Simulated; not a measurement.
# RbMn: a trial structure relaxed, part 4 of 4

Aim: relax RbMn from this start, hexagonal BN type (P6_3/mmc, No. 194), and see where it ends.

DFT PBE, scalar-relativistic, plane waves, PAW.

## Step 5: Full relaxation

Contents of input.yaml:

```yaml
crystal:
  lattice:
    - [6.5831471219, 0.0, 0.0]
    - [-3.2915735609, 5.7011726444, 0.0]
    - [0.0, 0.0, 7.4255533436]
  atoms:
    - { symbol: Rb, position: [0.3333333333, 0.6666666667, 0.25] }
    - { symbol: Rb, position: [0.6666666667, 0.3333333333, 0.75] }
    - { symbol: Mn, position: [0.3333333333, 0.6666666667, 0.75], spin: 5.08 }
    - { symbol: Mn, position: [0.6666666667, 0.3333333333, 0.25], spin: 5.08 }
basis:
  ecutwfc: 420
kpoints:
  mp_grid: { grid: [12, 12, 6] }
hamiltonian:
  xc: pbe
scf:
  occupations: { method: gaussian, width: 0.1 }
output:
  forces: true
  stress: true
  eigenvalues: true
  populations: true
magnetization:
  spin_polarized: true
relax:
  adjacent_minimum: "off"
  f_tol: 0.01
  max_steps: 80
  cell: { stress_tol: 0.05 }
```

Started as:

```sh
$ dft run input.yaml --threads 1 --pin off --max-ram 2560MiB --backend cpu --events-out ev --progress --plain --runs-dir out
```

Output:

```text
Warning: where an SCF of this run starts from atoms to list the orders of its open shells, Mn (sites 2, 3, from 0) starts with 5.00 μB on its 3d shell, in the place of the 5.08 μB that the deck gives it: its open shells can hold no more by Hund's first rule. To start from spheres of the given moment, type scf.initial_density.shell_occupations: []
Warning: RAYON_NUM_THREADS=1 ignored (pool sized by the plan → 1); use --threads N
Engine: dft, x86_64-unknown-linux-gnu
Pseudopotentials: kind: paw
Pseudopotential: Rb, paw, valence charge 9, recommended cutoff 420 eV (normal), Rb.paw
Pseudopotential: Mn, paw, valence charge 15, recommended cutoff 420 eV (normal), Mn.paw
Functional definition: PBE
  parameter kappa = 0.804
  parameter beta = 0.06672455060314922
  exchange = pbe_x(kappa = kappa, mu = beta*pi^2/3)
  correlation = pbe_c(beta = beta)
Crystal: 4 atoms, lattice volume = 278.693 Å³
Basis set: ecut = 420 eV, 5461 PW (Γ), exchange–correlation on 90×90×100 points (8 copies of the dense FFT grid, shifted against one another)
Bands: 35, of which v1, the nominal top of the filled ones, is band 24 counted from 1 (23 counted from 0)
Symmetry: 24 space group operations
Space group: P63/mmc (ITA 194), of the structure as read, at distance tolerance 6.5e-5 Å
Magnetic group: BNS 194.263 (UNI 1493), of the structure as read, at distance tolerance 6.5e-5 Å
k-points: 76 of 864
Non-local potential: Rb, projectors of the file, l = 0: 3, l = 1: 2, l = 2: 2
Non-local potential: Mn, projectors of the file, l = 0: 3, l = 1: 2, l = 2: 3, l = 3: 1
PAW form: soft (Blöchl's): semilocal exchange-correlation on the pseudo side does not see the compensation charge
PAW one-centre angular grid: Rb, 110 points (default); XC on 64 Gauss nodes
PAW one-centre angular grid: Mn, 590 points (default); XC on 64 Gauss nodes
Initial density: superposition of atomic densities (chi_scale 0.1, normalization cell)
Starting moments: Σ|m| = 10.16 μB on 2 of 4 sites
Initial wavefunctions: pseudopotential atomic-orbital guess
Functional: x = pbe(κ = 0.804, μ = 0.2195149727645171), c = pbe(β = 0.06672455060314922)
SCF iter   1: F=—  HF=-14325.704680 eV  |F-HF|=—  |Δ(HF+E_count)|=         —  Δρ=1.91e-2 (↑6.78e-3 ↓1.91e-2)  dr2=2.03e0  dr2_m=1.10e-1  M=9.496 μB ∫|m|=9.503 μB  β_m=0.30  ethr=3.10e-3  ⟨swp⟩=7.4  Hψ=22820  notcnv=0
Mixer restart at iter 1: flushing history
preconditioner: auto → none  [metal: Δε(μ)=0.003 eV  Ē_g=8.234 eV  σ=0.100 eV  W_gap=0.02  n_scr=40 (ndim 8)  ℏωp=11.8 eV  f_vac=0.187  D(μ)=16.41/eV (n_scr^D=156)  sad-step TF]
SCF iter   2: F=—  HF=-14325.935488 eV  |F-HF|=—  |Δ(HF+E_count)|=   2.31e-1  Δρ=1.03e-2 (↑2.66e-3 ↓1.03e-2)  dr2=4.18e-1  dr2_m=9.55e-2  M=9.565 μB ∫|m|=9.587 μB  β_m=0.40  ethr=3.10e-3  ⟨swp⟩=2.2  Hψ=8952  notcnv=0  defer=177
SCF iter   3: F=—  HF=-14326.090323 eV  |F-HF|=—  |Δ(HF+E_count)|=   1.55e-1  Δρ=4.87e-3 (↑4.14e-3 ↓4.87e-3)  dr2=4.33e-2  dr2_m=4.73e-2  M=9.536 μB ∫|m|=9.587 μB  β_m=0.67  ethr=8.71e-4  ⟨swp⟩=3.0  Hψ=9573  notcnv=0  defer=174
SCF iter   4: F=—  HF=-14326.139806 eV  |F-HF|=—  |Δ(HF+E_count)|=         —  Δρ=2.75e-3 (↑5.47e-4 ↓2.75e-3)  dr2=1.52e-2  dr2_m=6.57e-3  M=9.346 μB ∫|m|=9.472 μB  β_m=0.67  ethr=9.01e-5  ⟨swp⟩=2.2  Hψ=8545  notcnv=0  defer=174
Mixer restart at iter 4: flushing history
SCF iter   5: F=—  HF=-14326.153080 eV  |F-HF|=—  |Δ(HF+E_count)|=   1.33e-2  Δρ=2.88e-3 (↑2.88e-3 ↓1.91e-3)  dr2=6.24e-2  dr2_m=9.82e-4  M=9.425 μB ∫|m|=9.559 μB  β_m=0.37  ethr=3.17e-5  ⟨swp⟩=2.2  Hψ=11134  notcnv=0  defer=177  recentre
SCF iter   6: F=—  HF=-14326.142917 eV  |F-HF|=—  |Δ(HF+E_count)|=   1.02e-2  Δρ=2.04e-3 (↑2.90e-4 ↓2.04e-3)  dr2=9.11e-3  dr2_m=3.24e-3  M=9.322 μB ∫|m|=9.470 μB  β_m=0.23  ethr=3.17e-5  ⟨swp⟩=2.1  Hψ=10341  notcnv=0  defer=174
SCF iter   7: F=—  HF=-14326.145285 eV  |F-HF|=—  |Δ(HF+E_count)|=   2.37e-3  Δρ=8.14e-4 (↑5.18e-4 ↓8.14e-4)  dr2=3.26e-4  dr2_m=9.79e-4  M=9.321 μB ∫|m|=9.485 μB  β_m=0.49  ethr=1.90e-5  ⟨swp⟩=2.0  Hψ=7965  notcnv=0  defer=173
SCF iter   8: F=—  HF=-14326.147050 eV  |F-HF|=—  |Δ(HF+E_count)|=   1.76e-3  Δρ=1.82e-4 (↑7.14e-5 ↓1.82e-4)  dr2=1.51e-4  dr2_m=1.92e-5  M=9.257 μB ∫|m|=9.467 μB  β_m=0.53  ethr=6.78e-7  ⟨swp⟩=2.6  Hψ=9496  notcnv=0  defer=173
SCF iter   9: F=—  HF=-14326.147126 eV  |F-HF|=—  |Δ(HF+E_count)|=   7.65e-5  Δρ=6.56e-5 (↑3.49e-5 ↓6.56e-5)  dr2=1.65e-5  dr2_m=3.48e-6  M=9.250 μB ∫|m|=9.467 μB  β_m=0.77  ethr=3.14e-7  ⟨swp⟩=2.0  Hψ=6663  notcnv=0  defer=174
SCF iter  10: F=—  HF=-14326.147166 eV  |F-HF|=—  |Δ(HF+E_count)|=   4.04e-5  Δρ=1.21e-5 (↑1.01e-5 ↓1.21e-5)  dr2=2.22e-7  dr2_m=2.65e-7  M=9.238 μB ∫|m|=9.466 μB  β_m=0.88  ethr=3.45e-8  ⟨swp⟩=2.4  Hψ=7627  notcnv=0  defer=174
SCF iter  11: F=—  HF=-14326.147171 eV  |F-HF|=—  |Δ(HF+E_count)|=   4.04e-6  Δρ=4.82e-6 (↑4.12e-6 ↓4.82e-6)  dr2=1.79e-8  dr2_m=4.51e-8  M=9.234 μB ∫|m|=9.466 μB  β_m=0.94  ethr=4.63e-10  ⟨swp⟩=2.9  Hψ=9746  notcnv=0  defer=174
SCF iter  12: F=—  HF=-14326.147171 eV  |F-HF|=—  |Δ(HF+E_count)|=   8.36e-7  Δρ=2.40e-6 (↑1.26e-6 ↓2.40e-6)  dr2=2.22e-8  dr2_m=5.27e-9  M=9.232 μB ∫|m|=9.466 μB  β_m=0.97  ethr=3.72e-11  ⟨swp⟩=3.0  Hψ=9880  notcnv=0  defer=174
SCF iter  13: F=-14326.147171 eV  HF=-14326.147171 eV  |F-HF|=1.26e-9  |Δ(HF+E_count)|=   6.87e-8  Δρ=7.63e-7 (↑2.86e-7 ↓7.63e-7)  dr2=2.92e-9  dr2_m=2.89e-10  M=9.231 μB ∫|m|=9.466 μB  ethr=3.72e-11  ⟨swp⟩=9.3  Hψ=24939  notcnv=0
SCF 1 converged in 13 iterations: F = -14326.147171 eV  dr2 = 2.92e-9
relax step   1: F+E_penalty+E_count = -14326.14717142 eV  Δ(F+E_penalty+E_count) = +0.000e0 eV  max|allowed force component| = 5.551e-17 eV/Å  Δτ_max = 0.0000 Å  P = +0.002 GPa  Ω = 278.693 Å³  (13 SCF iters, dr2 threshold 1.00e-7 eV, accepted)
[... 16 lines left out ...]
relax step   2: F+E_penalty+E_count = -14326.14737969 eV  Δ(F+E_penalty+E_count) = -2.083e-4 eV  max|allowed force component| = 1.865e-17 eV/Å  Δτ_max = 0.0000 Å  P = +0.000 GPa  Ω = 278.648 Å³  energy of the carried Pulay correction = +3.058e-6 eV  (8 SCF iters, dr2 threshold 1.56e-8 eV, accepted)
[... 13 lines left out ...]
relax step   3: F+E_penalty+E_count = -14326.14778889 eV  Δ(F+E_penalty+E_count) = -4.092e-4 eV  max|allowed force component| = 4.178e-17 eV/Å  Δτ_max = 0.0000 Å  P = -0.003 GPa  Ω = 278.275 Å³  energy of the carried Pulay correction = +2.490e-5 eV  (8 SCF iters, dr2 threshold 9.72e-9 eV, accepted)
[... 13 lines left out ...]
relax step   4: F+E_penalty+E_count = -14326.14776345 eV  Δ(F+E_penalty+E_count) = +2.544e-5 eV  max|allowed force component| = 4.178e-17 eV/Å  Δτ_max = 0.0000 Å  P = -0.003 GPa  Ω = 278.275 Å³  stress off target by 3.10e-3 GPa  SCF on the basis re-selected at this cell (its energy is not comparable with the rows above)  (8 SCF iters)
basis re-selected at this cell: Δ(F+E_penalty+E_count) = +2.544e-5 eV, ΔP = +0.000 GPa vs the last step (what re-selecting the basis moved, of the pressure what is left beyond the Pulay correction that the steps carried, after the strain that the cell walked since its last selection, with what the two solves' SCF thresholds leave and, on support functions, any second-order correction that the steps lacked; it is no measure of the basis error at this ecutwfc). This SCF's stress stands 3.10e-3 GPa from its target on what of the cell is left free (relax.cell.stress_tol is 5.00e-2 GPa) and its largest allowed force component is 4.18e-17 eV/Å (relax.f_tol is 1.00e-2 eV/Å): within both
an SCF from antiferromagnetic starting moments (0.00, 0.00, -5.08, 5.08 Bohr magnetons, atom by atom) was not made, so that it is not known whether that order lies lower: the deck asks for what bars it, or types moments that do (magnetization.spin_polarized, in the input reference, names some of the keys), or the run goes by scf.lower_state_search: light, the default, which as a rule tries one only behind a close that has lost an order of both signs, or on which an open d or half-filled 4f shell of a PAW file has lost a moment that was set nearer to Hund's than to what is left; or, under a Hubbard U, one that names an f shell that the input leaves bare beside given moments, or a larger moment for a shell of low spin that is given one. standard, with a start from the atoms, tries one behind each close (in a relaxation, ahead of its steps or at their end). To set out from that order, type those moments (crystal.atoms[].spin; where shells were raised to Hund's moment, beside crystal.symmetry.detect: false) under scf.lower_state_search: light. The bands of the close that named these starting moments, or of the one ahead of a search that led to it (under cold or Methfessel-Paxton smearing those of the Gaussian ahead of it) read a cost of +24.67 meV for the turn to them, carried on from a small turn (+24.67 by the pairs of d shells alone)
SCF converged after 8 iterations
Magnetization: 9.2404 μB (28.6202 up, 19.3798 down)
Absolute magnetization: 9.4693 μB (∫|ρ↑−ρ↓|, with the PAW one-centre terms)
Spin contamination: 0.1856 ħ² per cell (⟨S²⟩ above its minimum at these occupations)
Per-site moments (μB) at R_I (Å): [(-0.007747218504060272, 1.5397162624826002), (-0.007747218504060012, 1.5397162624826002), (4.582937684949561, 1.5397162624826002), (4.582937684949563, 1.5397162624826002)]
Free energy (F): -14326.147763 eV
Harris-Foulkes:  -14326.147763 eV  (|F-HF|=2.73e-11)
Internal energy: -14326.080977 eV  (E = F + TS)
E sigma→0 (E₀):  -14326.114370 eV
Entropy (-TS):   -0.066786 eV (-16.697 meV/atom)
Fermi energy:    2.108707 eV
--- Per-component energies (eV) ---
  E_band       = -1111.202921
  E_kinetic    = 974.458136
  E_local      = -8329.490855  (includes V_loc(G=0)·N_el)
  E_nonlocal   = 856.433012
  E_hartree    = 3314.402970
  E_xc         = -475.019615
  E_vxc        = -546.522742  (∫ρ·V_xc dr)
  E_paw        = -7851.057498  (= ΣΔE_a)
  E_vpaw       = -694.886933  (= ΣTr[D̂ρ^β])
  E_aug_tail   = -0.000021  (compensation charges beyond the density's cutoff)
  E_ewald      = -2815.807107
  E_smearing   = -0.066786  (= −TS)
  E_closure    = 0.000000  (closes the sum)
  Σ components = -14326.147763   (vs F -14326.147763, Δ=0.00e0)
--- Forces (eV/Å), atoms counted from 1 ---
  atom   1  Rb     0.00000000     0.00000000     0.00000000
  atom   2  Rb    -0.00000000     0.00000000     0.00000000
  atom   3  Mn     0.00000000    -0.00000000     0.00000000
  atom   4  Mn    -0.00000000     0.00000000     0.00000000
  max |Σ_I F_I| component: 5.78e-19 eV/Å
--- Stress (GPa, compression-positive) ---
       -0.003095       0.000000       0.000000
        0.000000      -0.003095       0.000000
        0.000000       0.000000      -0.002611
  P = ⅓ Tr σ = -0.0029 GPa (-0.029 kbar)
--- Band table (eV; the first three rows and the last of 152) ---
  k-point 0 ↑: bands = ["-80.1644", "-80.1644", "-49.0035", "-49.0035", "-49.0035", "-49.0035", "-48.7635", "-48.7635", "-26.2831", "-26.2812", "-10.4064", "-10.4064", "-10.3953", "-10.3872", "-10.3872", "-10.3496", "-1.4342", "-1.4342", "-1.4318", "-1.4318", "-1.3738", "-1.3691", "-1.3020", "-1.2247", "-1.2247", "-1.1657", "-1.1657", "-0.0564", "2.5662", "3.2096", "3.2096", "3.5530", "3.5530", "4.9668", "5.2309"]
[... 3 lines left out ...]
--- Relaxed structure (3 steps of the walk, 3 accepted, 1 SCFs on fresh bases) ---
  F+E_penalty+E_count = -14326.14776345 eV   max|allowed force component| = 4.178e-17 eV/Å   (the final SCF, on the basis selected at the relaxed cell)
  cell:  # Å, volume = 278.2754 Å³
    - [6.5606779185286666, -2.8769120137213796e-11, 0.0]
    - [-3.2803389592394185, 5.6817137435078235, 0.0]
    - [0.0, 0.0, 7.4652909696126075]
  atoms:
    - { symbol: Rb, position: [0.3333333333333333, 0.6666666666666666, 0.25] }
    - { symbol: Rb, position: [0.6666666666666667, 0.33333333333333337, 0.75] }
    - { symbol: Mn, position: [0.3333333333333333, 0.6666666666666666, 0.75] }
    - { symbol: Mn, position: [0.6666666666666667, 0.33333333333333337, 0.25] }
--- Löwdin populations: 4 sites ---
  site symbol       q [e]    m [muB]
     0     Rb      8.8377    -0.0021
     1     Rb      8.8377    -0.0021
     2     Mn     14.9819     4.6557
     3     Mn     14.9819     4.6557
  spilling = 0.007516 (of n_electrons = 48.000000)
```

Wall time 11 min (1 thread of Intel Xeon Platinum 8259CL at 2.50GHz (Skylake/Cascade Lake), shared host); peak memory 1.2 GiB.

The steps of the relaxation:

| step | energy from step 1 (eV/cell) | largest force component (eV/Å) | pressure (GPa) | volume (Å³) |
| --- | --- | --- | --- | --- |
| 1 | 0.0000 | 0.0000 | 0.00 | 278.69 |
| 2 | -0.0002 | 0.0000 | 0.00 | 278.65 |
| 3 | -0.0006 | 0.0000 | 0.00 | 278.28 |
| 4 | -0.0006 | 0.0000 | 0.00 | 278.28 |

Step 1 is the start. Step 4 repeats the geometry before it on a plane-wave basis chosen anew for that cell, so its energy need not be comparable with the rows above.

|  | before | after | change |
| --- | --- | --- | --- |
| a (Å) | 6.583 | 6.561 | -0.3 % |
| b (Å) | 6.583 | 6.561 | -0.3 % |
| c (Å) | 7.426 | 7.465 | +0.5 % |
| volume (Å³/atom) | 69.67 | 69.57 | -0.1 % |
| shortest distance (Å) | 3.713 | 3.733 | +0.5 % |
| space group (0.01 Å) | P6_3/mmc | P6_3/mmc | same |

The run keeps the 24 symmetry operations of the start, so it could not have lowered the symmetry.

By site:

```
atom  moment in the atom's sphere (μB)  Löwdin electrons
 Rb1                             -0.01              8.84
 Rb2                             -0.01              8.84
 Mn3                              4.58             14.98
 Mn4                              4.58             14.98
```

The Löwdin counts miss 0.36 of the 48 electrons, which the atomic orbitals do not span, so they are no charges.

## Step 6: Results

What follows sums up all 4 parts. Changes of volume or cell count from the first structure of part 1.

Formation energies count from the elements, computed with the same settings in runs not shown here.

```
                          quantity                                                                       value
                              cell  a = 6.561 Å, b = 6.561 Å, c = 7.465 Å, α = 90.00°, β = 90.00°, γ = 120.00°
                       space group                                                          P6_3/mmc (No. 194)
                            volume                                                               69.57 Å³/atom
                   gap on the mesh                                                                none (metal)
formation energy from the elements                                                              +1.576 eV/atom
                    largest moment                                                                     4.58 μB
```

The space group stayed P6_3/mmc, and from the first guess the volume went from 36.15 to 69.57 Å³/atom. The formation energy of +1.58 eV/atom is positive, so the elements lie lower than this structure; another structure of the compound can lie lower.
